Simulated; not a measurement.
# BTe6: one candidate of a structure search, part 2 of 4

The task: take a trial cell of BTe6 to zero force and stress.

DFT PBE, scalar-relativistic, plane waves, PAW. The steps go on from the part before.

### 3 Rough relaxation on the coarse mesh

input.yaml

```yaml
crystal:
  lattice:
    - [6.26900542, 0.0, 0.0]
    - [0.0, 6.26900542, 0.0]
    - [0.0, 0.0, 6.26900542]
  atoms:
    - { symbol: B, position: [0.0, 0.0, 0.0] }
    - { symbol: Te, position: [0.20999999, 0.5, 0.5] }
    - { symbol: Te, position: [0.5, 0.20999999, 0.5] }
    - { symbol: Te, position: [0.79000001, 0.5, 0.5] }
    - { symbol: Te, position: [0.5, 0.79000001, 0.5] }
    - { symbol: Te, position: [0.5, 0.5, 0.20999999] }
    - { symbol: Te, position: [0.5, 0.5, 0.79000001] }
basis:
  ecutwfc: 420
kpoints:
  mp_grid: { grid: [4, 4, 4] }
hamiltonian:
  xc: pbe
scf:
  occupations: { method: gaussian, width: 0.1 }
  lower_state_search: "off"
output:
  forces: true
  stress: true
  eigenvalues: true
relax:
  adjacent_minimum: "off"
  f_tol: 0.04
  max_steps: 70
  cell: { stress_tol: 0.4 }
```

Run with:

```sh
> dft run input.yaml --threads 1 --pin off --max-ram 2048MiB --backend cpu --events-out ev --progress --plain --runs-dir out
```

Standard output:

```text
Warning: RAYON_NUM_THREADS=1 ignored (pool sized by the plan → 1); use --threads N
Engine: dft, aarch64-unknown-linux-gnu
Pseudopotentials: kind: paw
Pseudopotential: B, paw, valence charge 3, recommended cutoff 420 eV (normal), B.paw
Pseudopotential: Te, paw, valence charge 16, recommended cutoff 420 eV (normal), Te.paw
Functional definition: PBE
  parameter kappa = 0.804
  parameter beta = 0.06672455060314922
  exchange = pbe_x(kappa = kappa, mu = beta*pi^2/3)
  correlation = pbe_c(beta = beta)
Crystal: 7 atoms, lattice volume = 246.375 Å³
Basis set: ecut = 420 eV, 4801 PW (Γ), exchange–correlation on 90×90×90 points (8 copies of the dense FFT grid, shifted against one another)
Bands: 60, of which v1, the nominal top of the filled ones, is band 50 counted from 1 (49 counted from 0)
Symmetry: 48 space group operations
Space group: Pm-3m (ITA 221), of the structure as read, at distance tolerance 6.3e-5 Å
k-points: 10 of 64
Non-local potential: B, projectors of the file, l = 0: 2, l = 1: 2, l = 2: 1
Non-local potential: Te, projectors of the file, l = 0: 2, l = 1: 2, l = 2: 2, l = 3: 2
PAW form: soft (Blöchl's): semilocal exchange-correlation on the pseudo side does not see the compensation charge
PAW one-centre angular grid: B, 110 points (default); XC on 64 Gauss nodes
PAW one-centre angular grid: Te, 590 points (default); XC on 64 Gauss nodes
Initial density: superposition of atomic densities (neutral atoms: chi_scale 0, normalization atom), corrected by the library's trained network
Initial wavefunctions: pseudopotential atomic-orbital guess
Functional: x = pbe(κ = 0.804, μ = 0.2195149727645171), c = pbe(β = 0.06672455060314922)
SCF iter   1: F=—  HF=-42012.623796 eV  |F-HF|=—  |Δ(HF+E_count)|=         —  Δρ=5.48e-3  dr2=9.81e-2  ethr=1.77e-3  ⟨swp⟩=9.9  Hψ=2796  notcnv=0
preconditioner: auto → LDOS  [metal: Δε(μ)=0.053 eV  Ē_g=8.436 eV  σ=0.100 eV  W_gap=0.29  n_scr=56 (ndim 8)  ℏωp=14.4 eV  f_vac=0.238  D(μ)=7.56/eV (n_scr^D=56)  β→1.0]
SCF iter   2: F=—  HF=-42012.634460 eV  |F-HF|=—  |Δ(HF+E_count)|=   1.07e-2  Δρ=1.01e-3  dr2=2.05e-3  ethr=9.91e-5  ⟨swp⟩=2.0  Hψ=941  notcnv=0  defer=17
SCF iter   3: F=—  HF=-42012.635749 eV  |F-HF|=—  |Δ(HF+E_count)|=   1.29e-3  Δρ=3.13e-4  dr2=3.85e-4  ethr=2.07e-6  ⟨swp⟩=2.0  Hψ=1077  notcnv=0  defer=17
SCF iter   4: F=—  HF=-42012.635802 eV  |F-HF|=—  |Δ(HF+E_count)|=   5.28e-5  Δρ=1.98e-4  dr2=2.07e-4  ethr=3.89e-7  ⟨swp⟩=2.2  Hψ=1076  notcnv=0  defer=17
SCF iter   5: F=—  HF=-42012.635789 eV  |F-HF|=—  |Δ(HF+E_count)|=   1.26e-5  Δρ=7.68e-5  dr2=3.58e-5  ethr=2.09e-7  ⟨swp⟩=2.6  Hψ=1137  notcnv=0  defer=17
SCF iter   6: F=—  HF=-42012.635823 eV  |F-HF|=—  |Δ(HF+E_count)|=   3.44e-5  Δρ=3.02e-5  dr2=5.68e-6  ethr=3.62e-8  ⟨swp⟩=2.8  Hψ=1010  notcnv=0  defer=17
SCF iter   7: F=—  HF=-42012.635824 eV  |F-HF|=—  |Δ(HF+E_count)|=   6.84e-7  Δρ=7.54e-6  dr2=3.51e-7  ethr=5.74e-9  ⟨swp⟩=2.0  Hψ=693  notcnv=0  defer=17
SCF iter   8: F=-42012.635824 eV  HF=-42012.635824 eV  |F-HF|=2.66e-9  |Δ(HF+E_count)|=   3.38e-9  Δρ=1.41e-6  dr2=1.00e-8  ethr=1.01e-10  ⟨swp⟩=11.8  Hψ=2579  notcnv=0
SCF 1 converged in 8 iterations: F = -42012.635824 eV  dr2 = 1.00e-8
relax step   1: F+E_penalty+E_count = -42012.63582406 eV  Δ(F+E_penalty+E_count) = +0.000e0 eV  max|allowed force component| = 1.002e1 eV/Å  Δτ_max = 0.0000 Å  P = +37.423 GPa  Ω = 246.375 Å³  (8 SCF iters, dr2 threshold 1.00e-7 eV, accepted)
Crystal: 7 atoms, lattice volume = 280.939 Å³
Basis set: ecut = 420 eV, 5449 PW (Γ), exchange–correlation on 90×90×90 points (8 copies of the dense FFT grid, shifted against one another)
Initial density: handed on by an earlier stage of this run
Initial wavefunctions: those handed on with the density
iter 1 solved again at ethr=2.39e-3 eV; its pass at ethr=3.10e-3 eV (dr2=2.36e0 eV) is discarded
SCF iter   1: F=—  HF=-42021.377643 eV  |F-HF|=—  |Δ(HF+E_count)|=         —  Δρ=1.51e-2  dr2=2.38e0  ethr=2.39e-3  ⟨swp⟩=1.2  Hψ=3270  notcnv=0
preconditioner: auto → LDOS  [metal: Δε(μ)=0.100 eV  Ē_g=8.489 eV  σ=0.100 eV  W_gap=0.48  n_scr=56 (ndim 8)  ℏωp=13.8 eV  f_vac=0.267  D(μ)=8.03/eV (n_scr^D=56)  β→1.0]
SCF iter   2: F=—  HF=-42021.297601 eV  |F-HF|=—  |Δ(HF+E_count)|=   8.00e-2  Δρ=6.04e-3  dr2=2.20e-1  ethr=2.39e-3  ⟨swp⟩=3.0  Hψ=897  notcnv=0  defer=1
SCF iter   3: F=—  HF=-42021.292994 eV  |F-HF|=—  |Δ(HF+E_count)|=   4.61e-3  Δρ=5.46e-3  dr2=1.51e-1  ethr=2.22e-4  ⟨swp⟩=3.0  Hψ=1306  notcnv=0  defer=24
SCF iter   4: F=—  HF=-42021.251004 eV  |F-HF|=—  |Δ(HF+E_count)|=   4.20e-2  Δρ=1.06e-3  dr2=5.36e-3  ethr=1.53e-4  ⟨swp⟩=2.0  Hψ=1148  notcnv=0  defer=24
SCF iter   5: F=—  HF=-42021.249865 eV  |F-HF|=—  |Δ(HF+E_count)|=   1.14e-3  Δρ=1.89e-4  dr2=3.29e-4  ethr=5.41e-6  ⟨swp⟩=2.0  Hψ=1070  notcnv=0  defer=24
SCF iter   6: F=—  HF=-42021.249921 eV  |F-HF|=—  |Δ(HF+E_count)|=   5.60e-5  Δρ=3.11e-5  dr2=6.57e-6  ethr=3.33e-7  ⟨swp⟩=2.5  Hψ=919  notcnv=0  defer=24
SCF iter   7: F=-42021.249923 eV  HF=-42021.249923 eV  |F-HF|=2.33e-8  |Δ(HF+E_count)|=   2.71e-6  Δρ=8.30e-6  dr2=4.33e-7  ethr=7.07e-10  ⟨swp⟩=11.1  Hψ=2604  notcnv=0
SCF 2 converged in 7 iterations: F = -42021.249923 eV  dr2 = 4.33e-7
relax step   2: F+E_penalty+E_count = -42021.24992341 eV  Δ(F+E_penalty+E_count) = -8.614e0 eV  max|allowed force component| = 3.822e0 eV/Å  Δτ_max = 0.1952 Å  P = +18.783 GPa  Ω = 280.939 Å³  energy of the carried Pulay correction = -6.715e-3 eV  (7 SCF iters, dr2 threshold 7.00e-7 eV, accepted)
Crystal: 7 atoms, lattice volume = 309.834 Å³
Basis set: ecut = 420 eV, 6031 PW (Γ), exchange–correlation on 90×90×90 points (8 copies of the dense FFT grid, shifted against one another)
iter 1 solved again at ethr=5.40e-4 eV; its pass at ethr=3.10e-3 eV (dr2=5.35e-1 eV) is discarded
SCF iter   1: F=—  HF=-42024.401821 eV  |F-HF|=—  |Δ(HF+E_count)|=         —  Δρ=6.35e-3  dr2=5.42e-1  ethr=5.40e-4  ⟨swp⟩=1.0  Hψ=2996  notcnv=0
preconditioner: auto → LDOS  [metal: Δε(μ)=0.016 eV  Ē_g=8.004 eV  σ=0.100 eV  W_gap=0.09  n_scr=56 (ndim 8)  ℏωp=13.2 eV  f_vac=0.322  D(μ)=11.53/eV (n_scr^D=80)  β→1.0]
SCF iter   2: F=—  HF=-42024.376313 eV  |F-HF|=—  |Δ(HF+E_count)|=   2.55e-2  Δρ=3.10e-3  dr2=9.50e-2  ethr=5.40e-4  ⟨swp⟩=2.0  Hψ=678  notcnv=0
SCF iter   3: F=—  HF=-42024.378656 eV  |F-HF|=—  |Δ(HF+E_count)|=   2.34e-3  Δρ=3.05e-3  dr2=6.63e-2  ethr=9.60e-5  ⟨swp⟩=2.0  Hψ=1189  notcnv=0
SCF iter   4: F=—  HF=-42024.366562 eV  |F-HF|=—  |Δ(HF+E_count)|=   1.21e-2  Δρ=4.44e-4  dr2=2.75e-3  ethr=6.70e-5  ⟨swp⟩=2.0  Hψ=1195  notcnv=0
SCF iter   5: F=—  HF=-42024.366695 eV  |F-HF|=—  |Δ(HF+E_count)|=   1.33e-4  Δρ=3.13e-4  dr2=1.10e-3  ethr=2.78e-6  ⟨swp⟩=2.0  Hψ=775  notcnv=0  defer=1
SCF iter   6: F=—  HF=-42024.366733 eV  |F-HF|=—  |Δ(HF+E_count)|=   3.77e-5  Δρ=6.39e-5  dr2=3.45e-5  ethr=1.11e-6  ⟨swp⟩=2.0  Hψ=666  notcnv=0  defer=1
SCF iter   7: F=—  HF=-42024.366884 eV  |F-HF|=—  |Δ(HF+E_count)|=   1.51e-4  Δρ=1.96e-5  dr2=4.13e-6  ethr=3.49e-8  ⟨swp⟩=2.1  Hψ=840  notcnv=0  defer=1
SCF iter   8: F=—  HF=-42024.366884 eV  |F-HF|=—  |Δ(HF+E_count)|=   7.44e-7  Δρ=7.52e-6  dr2=1.10e-6  ethr=7.07e-10  ⟨swp⟩=9.6  Hψ=2345  notcnv=0
SCF iter   9: F=-42024.366884 eV  HF=-42024.366884 eV  |F-HF|=3.14e-9  |Δ(HF+E_count)|=   3.34e-8  Δρ=1.03e-6  dr2=6.76e-9  ethr=7.07e-10  ⟨swp⟩=5.0  Hψ=1959  notcnv=0
SCF 3 converged in 9 iterations: F = -42024.366884 eV  dr2 = 6.76e-9
relax step   3: F+E_penalty+E_count = -42024.36688443 eV  Δ(F+E_penalty+E_count) = -3.117e0 eV  max|allowed force component| = 7.777e-1 eV/Å  Δτ_max = 0.0375 Å  P = +10.903 GPa  Ω = 309.834 Å³  energy of the carried Pulay correction = -1.169e-2 eV  (9 SCF iters, dr2 threshold 7.00e-7 eV, accepted)
[... from here on, the SCF cycles and remarks between the steps are left out ...]
relax step   4: F+E_penalty+E_count = -42026.37684531 eV  Δ(F+E_penalty+E_count) = -2.010e0 eV  max|allowed force component| = 4.131e-2 eV/Å  Δτ_max = 0.0101 Å  P = +4.198 GPa  Ω = 353.718 Å³  energy of the carried Pulay correction = -1.835e-2 eV  (8 SCF iters, dr2 threshold 7.00e-7 eV, accepted)
relax step   5: F+E_penalty+E_count = -42026.87039031 eV  Δ(F+E_penalty+E_count) = -4.935e-1 eV  max|allowed force component| = 1.332e-1 eV/Å  Δτ_max = 0.0013 Å  P = +0.606 GPa  Ω = 387.948 Å³  energy of the carried Pulay correction = -2.292e-2 eV  (7 SCF iters, dr2 threshold 7.00e-7 eV, accepted)
relax step   6: F+E_penalty+E_count = -42026.88370911 eV  Δ(F+E_penalty+E_count) = -1.332e-2 eV  max|allowed force component| = 1.224e-1 eV/Å  Δτ_max = 0.0020 Å  P = +0.007 GPa  Ω = 394.440 Å³  energy of the carried Pulay correction = -2.374e-2 eV  (6 SCF iters, dr2 threshold 7.00e-7 eV, accepted)
relax step   7: F+E_penalty+E_count = -42026.88503950 eV  Δ(F+E_penalty+E_count) = -1.330e-3 eV  max|allowed force component| = 9.266e-2 eV/Å  Δτ_max = 0.0019 Å  P = -0.030 GPa  Ω = 394.945 Å³  energy of the carried Pulay correction = -2.380e-2 eV  (4 SCF iters, dr2 threshold 7.00e-7 eV, accepted)
relax step   8: F+E_penalty+E_count = -42026.88682050 eV  Δ(F+E_penalty+E_count) = -1.781e-3 eV  max|allowed force component| = 6.808e-5 eV/Å  Δτ_max = 0.0054 Å  P = +0.001 GPa  Ω = 394.912 Å³  energy of the carried Pulay correction = -2.380e-2 eV  (5 SCF iters, dr2 threshold 5.37e-7 eV, accepted)
relax step   9: F+E_penalty+E_count = -42027.15065656 eV  Δ(F+E_penalty+E_count) = -2.638e-1 eV  max|allowed force component| = 6.216e-3 eV/Å  Δτ_max = 0.0000 Å  P = +1.280 GPa  Ω = 394.912 Å³  stress off target by 1.28e0 GPa  SCF on the basis re-selected at this cell (its energy is not comparable with the rows above)  (9 SCF iters)
relax step  10: F+E_penalty+E_count = -42027.23576155 eV  Δ(F+E_penalty+E_count) = -8.510e-2 eV  max|allowed force component| = 2.155e-2 eV/Å  Δτ_max = 0.0050 Å  P = +0.380 GPa  Ω = 411.934 Å³  energy of the carried Pulay correction = -1.646e-3 eV  (6 SCF iters, dr2 threshold 7.00e-7 eV, accepted)
iter 1 solved again at ethr=5.23e-7 eV; its pass at ethr=3.10e-3 eV (dr2=5.18e-4 eV) is discarded
SCF iter   1: F=—  HF=-42027.221439 eV  |F-HF|=—  |Δ(HF+E_count)|=         —  Δρ=2.12e-4  dr2=3.84e-5  ethr=5.23e-7  ⟨swp⟩=3.4  Hψ=3745  notcnv=0
preconditioner: auto → LDOS  [insulator: Δε(μ)=0.131 eV  Ē_g=6.944 eV  σ=0.100 eV  W_gap=0.60  n_scr=80 (ndim 8)  ℏωp=11.4 eV  f_vac=0.385  D(μ)=17.70/eV (n_scr^D=146)  ε∞_Penn≈3.7  β→1.0]
SCF iter   2: F=—  HF=-42027.237518 eV  |F-HF|=—  |Δ(HF+E_count)|=   1.61e-2  Δρ=3.53e-5  dr2=3.22e-5  ethr=3.88e-8  ⟨swp⟩=3.1  Hψ=1062  notcnv=0
SCF iter   3: F=—  HF=-42027.237392 eV  |F-HF|=—  |Δ(HF+E_count)|=   1.27e-4  Δρ=1.76e-5  dr2=3.67e-6  ethr=3.26e-8  ⟨swp⟩=1.0  Hψ=600  notcnv=0
SCF iter   4: F=—  HF=-42027.237355 eV  |F-HF|=—  |Δ(HF+E_count)|=   3.62e-5  Δρ=6.27e-6  dr2=2.91e-7  ethr=3.71e-9  ⟨swp⟩=2.0  Hψ=763  notcnv=0
SCF iter   5: F=—  HF=-42027.237356 eV  |F-HF|=—  |Δ(HF+E_count)|=   4.48e-7  Δρ=3.23e-6  dr2=1.31e-7  ethr=2.93e-10  ⟨swp⟩=2.0  Hψ=1100  notcnv=0
SCF iter   6: F=—  HF=-42027.237356 eV  |F-HF|=—  |Δ(HF+E_count)|=   4.07e-8  Δρ=1.59e-6  dr2=3.48e-8  ethr=1.32e-10  ⟨swp⟩=3.0  Hψ=1055  notcnv=0
SCF iter   7: F=-42027.237356 eV  HF=-42027.237356 eV  |F-HF|=7.06e-10  |Δ(HF+E_count)|=   3.35e-9  Δρ=4.48e-7  dr2=3.23e-9  ethr=4.53e-12  ⟨swp⟩=4.8  Hψ=2183  notcnv=0
SCF 11 converged in 7 iterations: F = -42027.237356 eV  dr2 = 3.23e-9
relax step  11: F+E_penalty+E_count = -42027.23735587 eV  Δ(F+E_penalty+E_count) = -1.594e-3 eV  max|allowed force component| = 2.157e-2 eV/Å  Δτ_max = 0.0000 Å  P = +0.379 GPa  Ω = 411.934 Å³  stress off target by 3.79e-1 GPa  SCF on the basis re-selected at this cell (its energy is not comparable with the rows above)  (7 SCF iters)
basis re-selected at this cell: Δ(F+E_penalty+E_count) = -1.594e-3 eV, ΔP = -0.002 GPa vs the last step (what re-selecting the basis moved, of the pressure what is left beyond the Pulay correction that the steps carried, after the strain that the cell walked since its last selection, with what the two solves' SCF thresholds leave and, on support functions, any second-order correction that the steps lacked; it is no measure of the basis error at this ecutwfc). This SCF's stress stands 3.79e-1 GPa from its target on what of the cell is left free (relax.cell.stress_tol is 4.00e-1 GPa) and its largest allowed force component is 2.16e-2 eV/Å (relax.f_tol is 4.00e-2 eV/Å): within both
SCF converged after 7 iterations
Free energy (F): -42027.237356 eV
Harris-Foulkes:  -42027.237356 eV  (|F-HF|=7.06e-10)
Internal energy: -42027.148889 eV  (E = F + TS)
E sigma→0 (E₀):  -42027.193122 eV
Entropy (-TS):   -0.088467 eV (-12.638 meV/atom)
Fermi energy:    2.381285 eV
--- Per-component energies (eV) ---
  E_band       = -2192.621788
  E_kinetic    = 1107.690862
  E_local      = -15304.757030  (includes V_loc(G=0)·N_el)
  E_nonlocal   = -1844.799431
  E_hartree    = 8387.342451
  E_xc         = -766.518347
  E_vxc        = -647.012959  (∫ρ·V_xc dr)
  E_paw        = -28049.864112  (= ΣΔE_a)
  E_vpaw       = -2278.422060  (= ΣTr[D̂ρ^β])
  E_aug_tail   = -0.001163  (compensation charges beyond the density's cutoff)
  E_ewald      = -5556.242119
  E_smearing   = -0.088467  (= −TS)
  E_closure    = 0.000000  (closes the sum)
  Σ components = -42027.237356   (vs F -42027.237356, Δ=0.00e0)
--- Forces (eV/Å), atoms counted from 1 ---
  atom   1  B      0.00000000     0.00000000     0.00000000
  atom   2  Te    -0.02157048     0.00000000    -0.00000000
  atom   3  Te     0.00000000    -0.02157048     0.00000000
  atom   4  Te     0.02157048    -0.00000000     0.00000000
  atom   5  Te    -0.00000000     0.02157048    -0.00000000
  atom   6  Te     0.00000000    -0.00000000    -0.02157048
  atom   7  Te    -0.00000000     0.00000000     0.02157048
  max |Σ_I F_I| component: 1.13e-17 eV/Å
--- Stress (GPa, compression-positive) ---
        0.378687       0.000000       0.000000
        0.000000       0.378687      -0.000000
        0.000000      -0.000000       0.378687
  P = ⅓ Tr σ = 0.3787 GPa (3.787 kbar)
--- Band table (eV; the first three rows and the last of 10) ---
  k-point 0: bands = ["-34.8594", "-34.8439", "-34.8439", "-34.7482", "-34.7482", "-34.7482", "-34.7425", "-34.7425", "-34.7425", "-34.7139", "-34.7139", "-34.7139", "-34.6962", "-34.6962", "-34.6962", "-34.6843", "-34.6843", "-34.6843", "-34.6173", "-34.6173", "-34.6164", "-34.6152", "-34.6152", "-34.6152", "-34.6084", "-34.6084", "-34.6072", "-34.6072", "-34.6072", "-34.6021", "-10.6009", "-9.1532", "-9.1532", "-7.7307", "-7.7307", "-7.7307", "-3.7930", "-3.4535", "-0.1961", "-0.1961", "-0.1961", "-0.1944", "-0.1944", "-0.1944", "0.4089", "0.4089", "0.4089", "0.6210", "0.6210", "2.4826", "2.4826", "2.4826", "3.9864", "3.9864", "3.9864", "4.0388", "4.0388", "4.0388", "5.3057", "6.7280"]
  k-point 1: bands = ["-34.8576", "-34.8460", "-34.8439", "-34.7485", "-34.7485", "-34.7477", "-34.7443", "-34.7443", "-34.7425", "-34.7139", "-34.7089", "-34.7089", "-34.6965", "-34.6961", "-34.6961", "-34.6875", "-34.6875", "-34.6843", "-34.6177", "-34.6173", "-34.6163", "-34.6152", "-34.6152", "-34.6132", "-34.6091", "-34.6090", "-34.6083", "-34.6071", "-34.6071", "-34.6011", "-10.5158", "-9.3901", "-9.1531", "-7.7284", "-7.7284", "-7.5762", "-3.4703", "-3.4309", "-1.0848", "-0.6839", "-0.6839", "-0.1944", "0.0008", "0.0008", "0.3927", "0.6215", "0.8554", "0.9757", "0.9757", "2.4586", "2.4797", "2.4797", "3.3776", "3.3776", "4.0391", "4.2844", "4.3051", "4.3051", "5.6737", "6.8551"]
  k-point 2: bands = ["-34.8546", "-34.8492", "-34.8439", "-34.7489", "-34.7489", "-34.7471", "-34.7456", "-34.7456", "-34.7425", "-34.7139", "-34.7024", "-34.7024", "-34.6968", "-34.6948", "-34.6948", "-34.6937", "-34.6937", "-34.6843", "-34.6184", "-34.6173", "-34.6152", "-34.6152", "-34.6147", "-34.6114", "-34.6109", "-34.6106", "-34.6083", "-34.6070", "-34.6070", "-34.6003", "-10.3979", "-9.6300", "-9.1529", "-7.7261", "-7.7261", "-7.4537", "-3.4594", "-2.6600", "-2.2104", "-0.8862", "-0.8862", "-0.1927", "0.0173", "0.0173", "0.3767", "0.6221", "0.9373", "1.6169", "1.6169", "2.4182", "2.4737", "2.4737", "2.7865", "2.7865", "4.0393", "4.3791", "4.3791", "4.5121", "6.4698", "6.7337"]
  k-point 9: bands = ["-34.8491", "-34.8491", "-34.8491", "-34.7592", "-34.7592", "-34.7592", "-34.7300", "-34.7300", "-34.7300", "-34.7076", "-34.7018", "-34.7018", "-34.7018", "-34.6974", "-34.6974", "-34.6974", "-34.6918", "-34.6918", "-34.6207", "-34.6130", "-34.6130", "-34.6127", "-34.6127", "-34.6110", "-34.6110", "-34.6110", "-34.6110", "-34.6110", "-34.6110", "-34.5978", "-9.6270", "-9.6270", "-9.6270", "-9.4370", "-6.6201", "-6.6201", "-3.4555", "-2.0296", "-2.0296", "-2.0296", "-1.3083", "-1.3083", "-1.3083", "0.8975", "1.5368", "1.5368", "1.5368", "2.1490", "2.1490", "2.1490", "2.4757", "2.4757", "2.4757", "2.4812", "2.4812", "2.4812", "6.1947", "6.4633", "6.4633", "7.2908"]
--- Relaxed structure (9 steps of the walk, 9 accepted, 2 SCFs on fresh bases) ---
  F+E_penalty+E_count = -42027.23735587 eV   max|allowed force component| = 2.157e-2 eV/Å   (the final SCF, on the basis selected at the relaxed cell)
  cell:  # Å, volume = 411.9337 Å³
    - [7.440619526529552, -1.9164006035165696e-33, 2.8236941632552437e-33]
    - [-4.29171420159416e-33, 7.4406195265295505, 0.0]
    - [7.189135370532977e-33, 0.0, 7.440619526529552]
  atoms:
    - { symbol: B, position: [-5.3069850580606e-18, -6.028418781037174e-19, -2.5694899722453534e-19] }
    - { symbol: Te, position: [0.1843774534550095, 0.5, 0.5] }
    - { symbol: Te, position: [0.5, 0.18437745345500944, 0.5] }
    - { symbol: Te, position: [0.8156225465449906, 0.5, 0.5] }
    - { symbol: Te, position: [0.5, 0.8156225465449907, 0.5] }
    - { symbol: Te, position: [0.5, 0.5, 0.18437745345500947] }
    - { symbol: Te, position: [0.5, 0.5, 0.8156225465449906] }
```

It took 2.4 min on 1 thread of Arm Neoverse V1, shared host; peak memory 0.59 GiB.

Step by step:

| step | E - E(step 1) (eV/cell) | largest force component (eV/Å) | pressure (GPa) | volume (Å³) |
| --- | --- | --- | --- | --- |
| 1 | 0.0000 | 10.0151 | 37.42 | 246.37 |
| 2 | -8.6141 | 3.8217 | 18.78 | 280.94 |
| 3 | -11.7311 | 0.7777 | 10.90 | 309.83 |
| 4 | -13.7410 | 0.0413 | 4.20 | 353.72 |
| 5 | -14.2346 | 0.1332 | 0.61 | 387.95 |
| 6 | -14.2479 | 0.1224 | 0.01 | 394.44 |
| 7 | -14.2492 | 0.0927 | -0.03 | 394.94 |
| 8 | -14.2510 | 0.0001 | 0.00 | 394.91 |
| 9 | -14.5148 | 0.0062 | 1.28 | 394.91 |
| 10 | -14.5999 | 0.0215 | 0.38 | 411.93 |
| 11 | -14.6015 | 0.0216 | 0.38 | 411.93 |

Step 1 is the start. Steps 9, 11 each repeat the geometry before them on a plane-wave basis chosen anew, so the energy can jump there without any move.

|  | before | after | change |
| --- | --- | --- | --- |
| a (Å) | 6.269 | 7.441 | +18.7 % |
| b (Å) | 6.269 | 7.441 | +18.7 % |
| c (Å) | 6.269 | 7.441 | +18.7 % |
| volume (Å³/atom) | 35.20 | 58.85 | +67.2 % |
| shortest distance (Å) | 2.571 | 2.744 | +6.7 % |
| space group (0.01 Å) | Pm-3m | Pm-3m | same |

The run keeps the 48 symmetry operations of the start, so it could not have lowered the symmetry.

(Part 2 of 4 ends here.)
